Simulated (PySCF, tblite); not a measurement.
**C₅HO₄ radical: geometry, infrared bands and EPR parameters**

What infrared bands and EPR parameters should C₅HO₄ radical (`O=COc1[c]c(=O)c1=O`) show?

Computed with tblite 0.8.0 and PySCF 2.14.0, with density-fitted response routines of our own, on a single molecule in the gas phase. Atoms are numbered from 0 throughout.

### 1 The molecule as given

10 atoms, charge 0, multiplicity 2; geometry from: force field or distance geometry start.

Bonds of the start (Å): O0–C1 1.27, C1–O2 1.39, O2–C3 1.42, C3–C4 1.38, C4–C5 1.38, C5–O6 1.26, C5–C7 1.39, C7–O8 1.26, C7–C3 1.39, C1–H9 1.08.

### 2 Optimising the geometry with GFN2-xTB

What the job is given:

```
{"job": {"kind": "relax", "xc": "GFN2-xTB", "basis": "xTB"}, "charge": 0, "multiplicity": 2}
O      1.909300     0.802400     0.682000
C      2.196500    -0.231900     0.010200
O      1.142500    -0.879400    -0.634300
C     -0.117200    -0.254600    -0.470500
C     -0.842700     0.719200    -1.121600
C     -1.892400     0.620100    -0.232000
O     -2.996200     1.211800    -0.130000
C     -1.160400    -0.352000     0.438200
O     -1.437600    -1.029500     1.461400
H      3.207100    -0.601500    -0.026000
```

On the command line:

```
OMP_NUM_THREADS=1 python probes_run.py task.json out
```

This one command runs all jobs of the session in turn.

Standard output:

```text
step      E/eV     max force
  0    -740.71882   11.021
  1    -739.78986   21.338
  2    -742.03183    3.488
  3    -742.11634    3.071
  4    -742.21185    0.805
  5    -742.24979    0.987
  6    -742.28169    1.094
  7    -742.30555    0.766
  8    -742.31641    0.327
  9    -742.32117    0.210
 10    -742.32583    0.213
 11    -742.32779    0.157
 12    -742.33004    0.175
 13    -742.33247    0.232
 14    -742.33593    0.223
 15    -742.33951    0.199
 16    -742.34307    0.181
 17    -742.34671    0.228
 18    -742.35060    0.248
 19    -742.35480    0.237
 20    -742.35983    0.276
 21    -742.36637    0.348
 22    -742.37459    0.352
 23    -742.38243    0.290
 24    -742.38681    0.193
 25    -742.38804    0.251
 26    -742.38892    0.188
 27    -742.39076    0.111
 28    -742.39242    0.094
 29    -742.39657    0.151
 30    -742.49037    1.587
 31    -742.39520    1.043
 32    -742.36461    0.639
 33    -742.38843    0.394
 34    -742.38927    0.397
 35    -742.39125    0.195
 36    -742.38690    0.261
 37    -742.39379    0.173
 38    -742.39579    0.162
 39    -742.41798    0.452
 40    -742.39171    0.156
 41    -742.34468    0.817
 42    -742.39695    0.116
 43    -742.40107    0.133
 44    -742.07262    3.015
 45    -742.40139    0.142
 46    -742.40621    0.191
 47    -742.37505    0.385
 48    -742.47387    0.978
 49    -742.25278    1.664
 50    -742.50233    1.429
 51    -742.84214    3.699
 52    -742.93044    5.848
 53    -743.26532    2.027
 54    -743.33859    1.416
 55    -743.44857    0.821
 56    -743.49167    0.819
 57    -743.53625    0.893
 58    -743.57885    1.121
 59    -743.59626    1.057
 60    -743.62473    0.569
 61    -743.68112    0.803
 62    -743.72845    0.910
 63    -743.76453    1.071
 64    -743.79611    1.018
 65    -743.85203    0.615
 66    -743.88595    0.590
 67    -743.93014    0.559
 68    -743.96332    0.586
 69    -743.97203    0.744
 70    -743.98376    0.659
 71    -743.98857    0.274
 72    -743.99519    0.229
 73    -744.00323    0.208
 74    -744.00912    0.218
 75    -744.01706    0.310
 76    -744.02399    0.305
 77    -744.03101    0.488
 78    -744.03428    0.492
 79    -744.04210    0.392
 80    -744.04656    0.332
 81    -744.05057    0.296
 82    -744.05301    0.229
 83    -744.05627    0.327
 84    -744.05794    0.220
 85    -744.05995    0.344
 86    -744.06265    0.198
 87    -744.06632    0.255
 88    -744.07090    0.298
 89    -744.07935    0.530
 90    -744.08736    0.670
 91    -744.07268    1.950
 92    -744.11146    0.796
 93    -744.12350    1.130
 94    -744.15120    0.545
 95    -744.16603    2.220
 96    -744.24790    0.854
 97    -744.32192    1.225
 98    -744.41565    1.740
 99    -744.11178    4.388
100    -744.26492    4.895
101    -744.32080    3.633
102    -744.56980    1.521
103    -744.57253    3.097
104    -744.65550    0.881
105    -744.70308    0.639
106    -744.73267    0.968
107    -744.76692    0.496
108    -744.79715    0.491
109    -744.81031    0.377
110    -744.83481    0.497
111    -744.85570    0.945
112    -744.87119    1.103
113    -744.88264    0.485
114    -744.88851    0.433
115    -744.89202    0.775
116    -744.89682    0.391
117    -744.90029    0.174
118    -744.90351    0.185
119    -744.90479    0.117
120    -744.90599    0.128
121    -744.90712    0.111
122    -744.90816    0.098
123    -744.90920    0.146
124    -744.91001    0.138
125    -744.91063    0.173
126    -744.91120    0.092
127    -744.91183    0.125
128    -744.91250    0.114
129    -744.91316    0.132
130    -744.91376    0.090
131    -744.91439    0.100
132    -744.91494    0.108
133    -744.91528    0.066
134    -744.91541    0.039
135    -744.91546    0.015
136    -744.91548    0.015
137    -744.91550    0.021
138    -744.91552    0.020
139    -744.91552    0.014
140    -744.91553    0.006
```

Hardware: 1 thread of Arm Neoverse V2, shared host.

The steps of the relaxation: (not every step is listed) (the energy doesn't fall at every step)

```tsv
step	energy from step 0 (eV)	largest force (eV/Å)
0	0.0000	11.0213
1	0.9290	21.3376
2	-1.3130	3.4879
3	-1.3975	3.0714
4	-1.4930	0.8049
5	-1.5310	0.9875
6	-1.5629	1.0939
7	-1.5867	0.7663
8	-1.5976	0.3271
20	-1.6410	0.2756
32	-1.6458	0.6394
44	-1.3538	3.0150
56	-2.7728	0.8194
68	-3.2445	0.5865
80	-3.3277	0.3325
92	-3.3926	0.7963
104	-3.9367	0.8809
116	-4.1780	0.3906
128	-4.1937	0.1141
135	-4.1966	0.0146
136	-4.1967	0.0153
137	-4.1967	0.0215
138	-4.1967	0.0205
139	-4.1967	0.0140
140	-4.1967	0.0065
```

Close pairs (by a distance rule), those that changed most:

```tsv
bond	before (Å)	after (Å)	change (Å)
C5–C7	1.389	3.787	+2.397
O0–C7	3.289	1.435	-1.854
C4–C5	1.380	1.266	-0.114
C1–O2	1.395	1.297	-0.098
C5–O6	1.257	1.170	-0.087
C7–O8	1.258	1.193	-0.066
C3–C7	1.387	1.452	+0.065
O0–C1	1.266	1.302	+0.036
```

The final coordinates are the input of the step that follows.

### 3 Harmonic vibrations with GFN2-xTB

What the job is given:

```
{"job": {"kind": "ir", "xc": "GFN2-xTB", "basis": "xTB"}, "charge": 0, "multiplicity": 2}
O      1.552725    -0.975954     0.991036
C      1.939641    -0.241522    -0.012236
O      0.979007     0.368734    -0.634461
C     -0.213158     0.032770    -0.007495
C     -1.420636     0.483145    -0.385323
C     -2.254851     1.133952    -1.080418
O     -3.168019     1.654256    -1.593694
C      0.125160    -0.863884     1.083355
O     -0.499427    -1.438429     1.921177
H      2.968441    -0.148414    -0.304468
```

Standard output:

```text
mode    cm-1     km/mol
  1      72.8      3.39
  2     102.2      0.37
  3     212.5      2.41
  4     296.3      2.42
  5     344.4      0.14
  6     421.0     21.52
  7     468.4      1.93
  8     514.7     11.75
  9     528.8     48.03
 10     556.4      4.20
 11     573.7      1.72
 12     654.0      5.42
 13     677.9     16.17
 14     780.6      1.96
 15     866.1     47.62
 16     985.2     12.13
 17    1131.6     10.52
 18    1156.4    209.36
 19    1221.1     49.85
 20    1380.1    209.44
 21    1700.6     29.74
 22    1815.0    692.61
 23    2279.2   1958.53
 24    3148.5     80.82
```

Which atoms move in the most intense modes:

```tsv
cm⁻¹	km/mol	atoms
529	48.0	H9 31 %, C3 15 %, O2 15 %, C5 11 %
866	47.6	O0 39 %, O2 23 %, C1 20 %, C3 12 %
1156	209.4	C3 35 %, C1 25 %, O6 14 %, O0 10 %
1221	49.9	C3 30 %, O2 17 %, C1 14 %, O0 13 %
1380	209.4	C1 64 %, O0 17 %, O2 14 %
1815	692.6	C7 64 %, O8 34 %
2279	1958.5	C5 65 %, C4 21 %, O6 13 %
3148	80.8	H9 92 %
```

The optimised geometry no longer has the bonds of the starting formula, so what follows describes that rearranged structure.

### 4 EPR parameters: B3LYP/pcH-1

Same as in step 3 but for these lines:

```diff
@@ -1,2 +1,2 @@
-{"job": {"kind": "ir", "xc": "GFN2-xTB", "basis": "xTB"}, "charge": 0, "multiplicity": 2}
+{"job": {"kind": "epr", "basis": "pcH-1"}, "charge": 0, "multiplicity": 2}
 O      1.552725    -0.975954     0.991036
```

Level: UKS B3LYP, pcH-1 on C H O, non-relativistic, mean-field spin-orbit, GIAO.

Standard output:

```text
UKS, coarse grid
  cycle   1  E = -491.55469871  |g| = 9.49e-01
  cycle   2  E = -488.02868618  |g| = 2.76e+00
  cycle   3  E = -491.76787270  |g| = 5.78e-01
  cycle   4  E = -491.90703178  |g| = 2.11e-01
  cycle   5  E = -491.92111904  |g| = 1.21e-01
  cycle   6  E = -491.92667311  |g| = 4.71e-02
  cycle   7  E = -491.92775224  |g| = 1.76e-02
  cycle   8  E = -491.92796271  |g| = 9.33e-03
  cycle   9  E = -491.92803720  |g| = 2.89e-03
  cycle  10  E = -491.92804586  |g| = 2.05e-03
  cycle  11  E = -491.92804941  |g| = 1.74e-03
  cycle  12  E = -491.92804993  |g| = 2.85e-04
UKS, final grid
  cycle   1  E = -491.92805278  |g| = 5.75e-04
  cycle   2  E = -491.92805208  |g| = 1.34e-03
  cycle   3  E = -491.92805295  |g| = 1.62e-04
  cycle   4  E = -491.92805296  |g| = 3.00e-05
  cycle   5  E = -491.92805296  |g| = 3.25e-05
  cycle   6  E = -491.92805296  |g| = 8.12e-06
E = -491.92805296 Eh   <S^2> = 0.7679 (exact 0.7500)
g shifts (ppm)      1          2          3
  rmc          -207       -207       -207
  gc            -12         39         41
  oz_so          -5       1607       4613
  total        -225       1438       4447
hyperfine (MHz)  atom isotope    a_iso     a_fc   dipolar eigenvalues
    0   17O       1.99       1.99     -1.85      0.56      1.29
    1   13C      44.40      44.40    -38.87    -37.10     75.98
    2   17O       6.01       6.01     -4.60     -3.91      8.51
    3   13C      -8.03      -8.03     -4.39     -1.42      5.81
    4   13C      10.57      10.57    -23.94    -21.79     45.73
    5   13C     -20.45     -20.45    -12.53     -3.53     16.06
    6   17O     -13.82     -13.82    -59.39     28.79     30.60
    7   13C      -4.88      -4.88     -5.15     -1.78      6.93
    8   17O     -10.65     -10.65    -46.57     22.75     23.83
    9    1H     -37.55     -37.55    -18.00     -0.20     18.21
```

Wall time 54 s (1 thread of Arm Neoverse V2, shared host); peak memory 0.85 GiB.

Principal g values 2.00209, 2.00376, 2.00677; g(iso) = 2.00421, against 2.00232 for a free electron.

Hyperfine couplings, nucleus by nucleus at this fixed geometry (no averaging over rotations):

```tsv
nuclei	isotope	a(iso) (MHz)	a(iso) (G, at g = 2.0023)	largest dipolar term (MHz)
C1	13C	44.4	15.8	76.0
H9	1H	-37.5	-13.4	18.2
C5	13C	-20.4	-7.3	16.1
O6	17O	-13.8	-4.9	-59.4
O8	17O	-10.7	-3.8	-46.6
C4	13C	10.6	3.8	45.7
C3	13C	-8.0	-2.9	5.8
O2	17O	6.0	2.1	8.5
C7	13C	-4.9	-1.7	6.9
O0	17O	2.0	0.7	-1.8
```

Mulliken spin populations:

```tsv
atom	value (e)
O0	-0.02
C1	0.38
O2	-0.04
C3	0.00
C4	0.28
C5	0.06
O6	0.18
C7	0.04
O8	0.14
H9	-0.02
```

Orbitals, density, ELF and potential are computed afterwards from the orbital file.

ELF in a plane through or near 10 of the atoms.

Ten even steps from '0' (0.00) to '9' (1.00):
```
0000000000000000000000000000
0000000000000000000000000000
0000000000000000000000000000
0000000000000000000000000000
0000000020000000000000000000
0000004997005630000000000000
0000009999218861011002420000
0000008999464670145446862000
0000000251876752578277685100
0000000027634627658845685100
0000001583646536258556873000
0000002794764955788522441000
0000001475335420588200000000
0000000000277740046200000000
0000000002685873001000000000
0000000004788873000000000000
0000000001466641000000000000
0000000000001000000000000000
0000000000000000000000000000
0000000000000000000000000000
```
The map spans 13.0 Å across and 9.9 Å up, centred on the molecule. Atoms in the plane (x, y in Å): O0 (-2.0, -0.5), C1 (-1.8, 0.8), O2 (-0.5, 1.1), C3 (0.2, -0.1), C4 (1.5, -0.1), C5 (2.7, 0.3), O6 (3.9, 0.5), C7 (-0.8, -1.2), O8 (-0.7, -2.4), H9 (-2.6, 1.5).

On the surface of density 0.002 e/bohr³ the electrostatic potential runs from -1.48 V near O8 to 2.75 V near H9.

The spin density lies nearest to C1, C4 about 22 % each; O6 15 %; O8 12 %; C5 9 %.

### 5 Summary of results

| quantity | value |
| --- | --- |
| strongest single infrared mode (GFN2-xTB) | 2279 cm⁻¹, 1959 km/mol |
| zero-point energy (GFN2-xTB) | 31.3 kcal/mol |
| g(iso) (B3LYP) | 2.00421 |
| ⟨S²⟩ | 0.768 (exact 0.75) |
| largest a(iso) | 13C on C1, 44.4 MHz |
| potential on the surface of density 0.002 e/bohr³, 1st and 99th percentile | -1.48 V and 2.75 V |

What this shows: Over 140 steps the energy fell by 4.197 eV; of the close pairs, C5–C7 changed most, 1.389 to 3.787 Å. The frame itself reshapes: C5···C7 goes from 1.39 to 3.79 Å, O0···C7 goes from 3.29 to 1.43 Å. No mode is imaginary among the 24: a minimum at this level. The strongest single mode, at 2279 cm⁻¹, moves mainly C5. Unscaled tight-binding wavenumbers are off by several per cent, some by more. Its intensities can rank the bands wrongly. The structure rearranged or came apart on optimisation; the results belong to the end geometry, not to the formula as drawn. The largest spin populations lie on C1 (0.38 e), C4 (0.28 e). The isotropic g lies 1.9 ppt above the free-electron value. The conformer search found further structures of the same energy, which may be mirror or relabelled copies of this one.
